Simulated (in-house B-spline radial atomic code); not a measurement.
**Ts⁷²⁺: ionisation energy by several methods**

Aim: the ionisation energy of Ts⁷²⁺ by several methods, each as the difference of two self-consistent energies (Ts⁷²⁺ and the next ion, [Kr] 4d8).

The numbers are computed with in-house B-spline radial atomic code version 1 (scalar-relativistic (X2C), several functionals, spin-polarised; spherical all-electron atom at the radial basis limit), except any that are marked as measured or tabulated.

### 1 Starting point

| Property | Result |
| --- | --- |
| element | tennessine (Z = 117) |
| charge | +72 |
| electrons | 45 |
| configuration | [Kr] 4d9 |
| nucleus | Fermi, rms radius 6.129 fm |

The outer shells:

[Kr] 4d9
```
[Kr] core
4d [↑↓][↑↓][↑↓][↑↓][↑ ]
```

Where spins are not typed, each open shell is filled with up spins first.

The configuration is taken from the isoelectronic series, and need not be the lowest at this charge.

### 2 revTPSS, a meta-GGA

Settings, as recorded:

```ini
Z = 117
electrons = 45.0
configuration = [Kr] 4d9
hamiltonian = x2c
method = revtpss,revtpss
spin_polarised = True
nucleus = fermi
rms_radius = 6.128898200322215
mass_number = 294
atomic_mass = 294.21084
speed_of_light = 137.035999084
```

Main fields of the result record, rounded:

```text
{
  "status": "converged",
  "scf [iteration, energy, orbital gradient]": [
    [1, -48530.1094041, 0.174],
    [2, -48530.117511, 0.00219],
    [3, -48530.117515, 0.000943],
    [4, -48530.1175157, 0.000458],
    [5, -48530.1175159, 7.4e-05],
    [6, -48530.1175159, 4.68e-05],
    [7, -48530.117516, 2.53e-05],
    [8, -48530.117516, 4.15e-06],
    [9, -48530.117516, 9.97e-07]
  ],
  "energy [hartree]": {"total": -48530.117516, "kinetic": 75235.8163275, "nuclear": -131534.155813, "coulomb": 8360.68349754, "xc": -592.461528165},
  "orbitals [hartree, bohr; first row names the columns]": [
    ["name", "occ", "eps", "<r>", "<r^2>", "<1/r>", "r_max"],
    ["1s up", 1.0, -8095.0228, 0.0078904, 9.6956e-05, 270.85, 0.0034656],
    ["1s down", 1.0, -8095.0224, 0.0078904, 9.6956e-05, 270.85, 0.0034656],
    ["2s up", 1.0, -1814.058, 0.036396, 0.0016501, 69.008, 0.030963],
    ["2s down", 1.0, -1814.0005, 0.036395, 0.00165, 69.011, 0.030962],
    ["2p up", 3.0, -1385.5607, 0.037815, 0.0017848, 35.275, 0.02855],
    ["2p down", 3.0, -1385.498, 0.037814, 0.0017847, 35.276, 0.028549],
    ["3s up", 1.0, -608.0786, 0.097567, 0.011079, 22.755, 0.091383],
    ["3s down", 1.0, -608.0434, 0.097567, 0.011079, 22.753, 0.091388],
    ["3p up", 3.0, -493.19746, 0.10708, 0.013443, 14.042, 0.09989],
    ["3p down", 3.0, -493.16021, 0.10707, 0.013441, 14.042, 0.099893],
    ["3d up", 5.0, -421.61796, 0.10084, 0.011841, 11.846, 0.083911],
    ["3d down", 5.0, -421.55135, 0.10084, 0.011841, 11.845, 0.083923],
    ["4s up", 1.0, -276.71583, 0.20076, 0.045728, 9.8543, 0.19799],
    ["4s down", 1.0, -276.55367, 0.20076, 0.045727, 9.8551, 0.19797],
    ["4p up", 3.0, -236.03167, 0.22138, 0.055852, 6.8609, 0.2195],
    ["4p down", 3.0, -235.87142, 0.2214, 0.055863, 6.8598, 0.21949],
    ["4d up", 5.0, -208.02902, 0.22468, 0.057966, 5.9794, 0.22028],
    ["4d down", 4.0, -207.86656, 0.22472, 0.057986, 5.9787, 0.22028]
  ],
  "sum_r [bohr^k]": {"-1": 1254.274, "1": 5.91358, "2": 1.183795},
  "radius_at_0.001 [bohr]": 0.6614,
  "radius_enclosing [bohr]": {"0.5": 0.1052, "0.9": 0.2649, "0.99": 0.3773},
  "slater [hartree]": {
    "F0(4p up,4p up)": 4.0523,
    "F2(4p up,4p up)": 2.0617,
    "F0(4p up,4p down)": 4.0521,
    "F2(4p up,4p down)": 2.0616,
    "F0(4p up,4d up)": 4.0141,
    "F2(4p up,4d up)": 2.0162,
    "G1(4p up,4d up)": 2.5196,
    "G3(4p up,4d up)": 1.6087,
    "F0(4p up,4d down)": 4.0138,
    "F2(4p up,4d down)": 2.016,
    "F0(4p down,4p down)": 4.0519,
    "F2(4p down,4p down)": 2.0615,
    "F0(4p down,4d up)": 4.0139,
    "F2(4p down,4d up)": 2.0161,
    "F0(4p down,4d down)": 4.0136,
    "F2(4p down,4d down)": 2.0159,
    "G1(4p down,4d down)": 2.5194,
    "G3(4p down,4d down)": 1.6085,
    "F0(4d up,4d up)": 3.993,
    "F2(4d up,4d up)": 2.0062,
    "F4(4d up,4d up)": 1.3667,
    "F0(4d up,4d down)": 3.9927,
    "F2(4d up,4d down)": 2.006,
    "F4(4d up,4d down)": 1.3666,
    "F0(4d down,4d down)": 3.9924,
    "F2(4d down,4d down)": 2.0059,
    "F4(4d down,4d down)": 1.3664
  },
  "ionisation_energy [hartree]": 209.709864
}
```

Run time: 0.38 s. Hardware: 1 thread, shared host.

The run also solves the next ion with the same method; the record keeps the difference, ionisation_energy. radius_at_0.001 is where the density falls to 0.001 electrons per bohr³. Meta-GGA runs start from a PBE run whose iterations are not counted.

Radial density 4πr²n(r) and radial functions P(r) = rR(r):

| r (bohr) | 4πr²n | 4p down | 4d down |
| --- | --- | --- | --- |
| 0.000859 | 141.0 | 0.0509 | 0.0002 |
| 0.00123 | 172.8 | 0.0786 | 0.0006 |
| 0.00176 | 202.6 | 0.1217 | 0.0013 |
| 0.00252 | 223.7 | 0.1890 | 0.0031 |
| 0.00361 | 228.0 | 0.2922 | 0.0074 |
| 0.00517 | 210.4 | 0.4444 | 0.0177 |
| 0.00740 | 177.6 | 0.6545 | 0.0417 |
| 0.0106 | 155.9 | 0.9111 | 0.0963 |
| 0.0152 | 177.9 | 1.1481 | 0.2138 |
| 0.0217 | 232.6 | 1.2019 | 0.4405 |
| 0.0311 | 246.1 | 0.8233 | 0.8255 |
| 0.0445 | 198.0 | -0.1380 | 1.3137 |
| 0.0638 | 208.1 | -1.2958 | 1.5955 |
| 0.0913 | 225.8 | -1.4529 | 1.0621 |
| 0.131 | 123.0 | 0.2422 | -0.5756 |
| 0.187 | 110.1 | 2.2449 | -2.1899 |
| 0.268 | 75.94 | 2.1481 | -2.1190 |
| 0.384 | 9.839 | 0.7321 | -0.8300 |
| 0.549 | 0.1479 | 0.0770 | -0.1108 |
| 0.787 | 0.0001110 | 0.0016 | -0.0033 |

Clear maxima of the radial density (full grid of the record): 0.0030, 0.026, 0.076, 0.19 bohr.

### 3 PBEsol, a GGA

The settings differ from step 2 so:

```diff
@@ -4,3 +4,3 @@
 hamiltonian = x2c
-method = revtpss,revtpss
+method = pbesol
 spin_polarised = True
```

Results of the run:

```text
{
  "status": "converged",
  "iterations": 8,
  "energy [hartree]": {"total": -48523.1941289, "kinetic": 75221.2648912, "nuclear": -131519.486295, "coulomb": 8360.49500125, "xc": -585.467726141},
  "orbitals [hartree, bohr; first row names the columns]": [
    ["name", "occ", "eps", "<r>"],
    ["1s up", 1.0, -8088.9395, 0.0078951],
    ["1s down", 1.0, -8088.9381, 0.0078951],
    ["2s up", 1.0, -1813.0066, 0.036412],
    ["2s down", 1.0, -1812.9385, 0.036411],
    ["2p up", 3.0, -1385.3267, 0.037818],
    ["2p down", 3.0, -1385.26, 0.037817],
    ["3s up", 1.0, -607.6938, 0.097607],
    ["3s down", 1.0, -607.64989, 0.097606],
    ["3p up", 3.0, -493.06318, 0.10711],
    ["3p down", 3.0, -493.01897, 0.1071],
    ["3d up", 5.0, -421.59888, 0.10084],
    ["3d down", 5.0, -421.53347, 0.10084],
    ["4s up", 1.0, -276.54105, 0.20068],
    ["4s down", 1.0, -276.38987, 0.20067],
    ["4p up", 3.0, -235.89442, 0.22138],
    ["4p down", 3.0, -235.74393, 0.2214],
    ["4d up", 5.0, -207.99741, 0.22467],
    ["4d down", 4.0, -207.84541, 0.2247]
  ],
  "sum_r [bohr^k]": {"-1": 1254.121, "1": 5.913583, "2": 1.183827},
  "ionisation_energy [hartree]": 209.694163
}
```

Wall time 0.2 s (1 thread, shared host).

### 4 Hartree-Fock

The settings differ from step 3 so:

```diff
@@ -4,3 +4,3 @@
 hamiltonian = x2c
-method = pbesol
+method = hf
 spin_polarised = True
```

Results of the run:

```text
{
  "status": "converged",
  "iterations": 8,
  "energy [hartree]": {"total": -48520.7091224, "kinetic": 75160.9939158, "nuclear": -131459.286097, "coulomb": 8358.58592497, "exact_exchange": -581.002865903},
  "orbitals [hartree, bohr; first row names the columns]": [
    ["name", "occ", "eps", "<r>"],
    ["1s up", 1.0, -8144.5368, 0.0078855],
    ["1s down", 1.0, -8144.5343, 0.0078855],
    ["2s up", 1.0, -1832.9174, 0.03638],
    ["2s down", 1.0, -1832.7844, 0.036378],
    ["2p up", 3.0, -1400.3337, 0.037811],
    ["2p down", 3.0, -1400.1684, 0.037808],
    ["3s up", 1.0, -616.99362, 0.097486],
    ["3s down", 1.0, -616.91898, 0.097484],
    ["3p up", 3.0, -500.1843, 0.10692],
    ["3p down", 3.0, -500.1035, 0.1069],
    ["3d up", 5.0, -426.88572, 0.10065],
    ["3d down", 5.0, -426.71618, 0.10077],
    ["4s up", 1.0, -280.73413, 0.20113],
    ["4s down", 1.0, -280.33158, 0.20111],
    ["4p up", 3.0, -239.23276, 0.22135],
    ["4p down", 3.0, -238.75706, 0.22143],
    ["4d up", 5.0, -209.99929, 0.22498],
    ["4d down", 4.0, -209.75748, 0.22493]
  ],
  "sum_r [bohr^k]": {"-1": 1253.349, "1": 5.914056, "2": 1.18411},
  "ionisation_energy [hartree]": 209.694205
}
```

It took 0.31 s on 1 thread, shared host.

### 5 TPSS, a meta-GGA

The settings differ from step 4 so:

```diff
@@ -4,3 +4,3 @@
 hamiltonian = x2c
-method = hf
+method = tpss,tpss
 spin_polarised = True
```

Results of the run:

```text
{
  "status": "converged",
  "iterations": 9,
  "energy [hartree]": {"total": -48534.0195596, "kinetic": 75247.8105574, "nuclear": -131546.320201, "coulomb": 8360.89021606, "xc": -596.400132171},
  "orbitals [hartree, bohr; first row names the columns]": [
    ["name", "occ", "eps", "<r>"],
    ["1s up", 1.0, -8094.7579, 0.0078909],
    ["1s down", 1.0, -8094.7581, 0.0078909],
    ["2s up", 1.0, -1814.1296, 0.036394],
    ["2s down", 1.0, -1814.0713, 0.036392],
    ["2p up", 3.0, -1385.7115, 0.03781],
    ["2p down", 3.0, -1385.6487, 0.037808],
    ["3s up", 1.0, -608.14396, 0.097555],
    ["3s down", 1.0, -608.11135, 0.097557],
    ["3p up", 3.0, -493.2601, 0.10706],
    ["3p down", 3.0, -493.22727, 0.10705],
    ["3d up", 5.0, -421.61772, 0.10084],
    ["3d down", 5.0, -421.5541, 0.10084],
    ["4s up", 1.0, -276.72365, 0.20076],
    ["4s down", 1.0, -276.55788, 0.20076],
    ["4p up", 3.0, -236.05565, 0.22137],
    ["4p down", 3.0, -235.89178, 0.22139],
    ["4d up", 5.0, -208.03291, 0.22472],
    ["4d down", 4.0, -207.86805, 0.22476]
  ],
  "sum_r [bohr^k]": {"-1": 1254.405, "1": 5.913631, "2": 1.183848},
  "ionisation_energy [hartree]": 209.709829
}
```

Wall time 0.36 s (1 thread, shared host).

### 6 All methods side by side

| method | rung | total energy (hartree) | ΔSCF (eV) | −ε highest (eV) |
| --- | --- | --- | --- | --- |
| PBEsol | GGA | -48523.1941 | 5706.07 | 5655.76 (4d down) |
| revTPSS | meta-GGA | -48530.1175 | 5706.50 | 5656.34 (4d down) |
| TPSS | meta-GGA | -48534.0196 | 5706.50 | 5656.38 (4d down) |
| Hartree-Fock | Hartree-Fock | -48520.7091 | 5706.07 | 5707.79 (4d down) |

What this shows: For the ionisation energy the methods span 0.43 eV, from PBEsol (5706.07 eV) to revTPSS (5706.50 eV), which is 0.0075 % of the mean. No tabulated value is at hand. Relativistic terms that a run leaves out are large in so heavy an atom.

Members of this set that are not shown: 3 used exact exchange with fractional occupations of an open shell, which is unsound here.

What each method cost (CPU seconds, one thread, shared host; runs marked * also made radial tables):

| method | CPU time |
| --- | --- |
| PBEsol | 0.2 s |
| Hartree-Fock | 0.31 s |
| TPSS | 0.36 s |
| revTPSS* | 0.38 s |
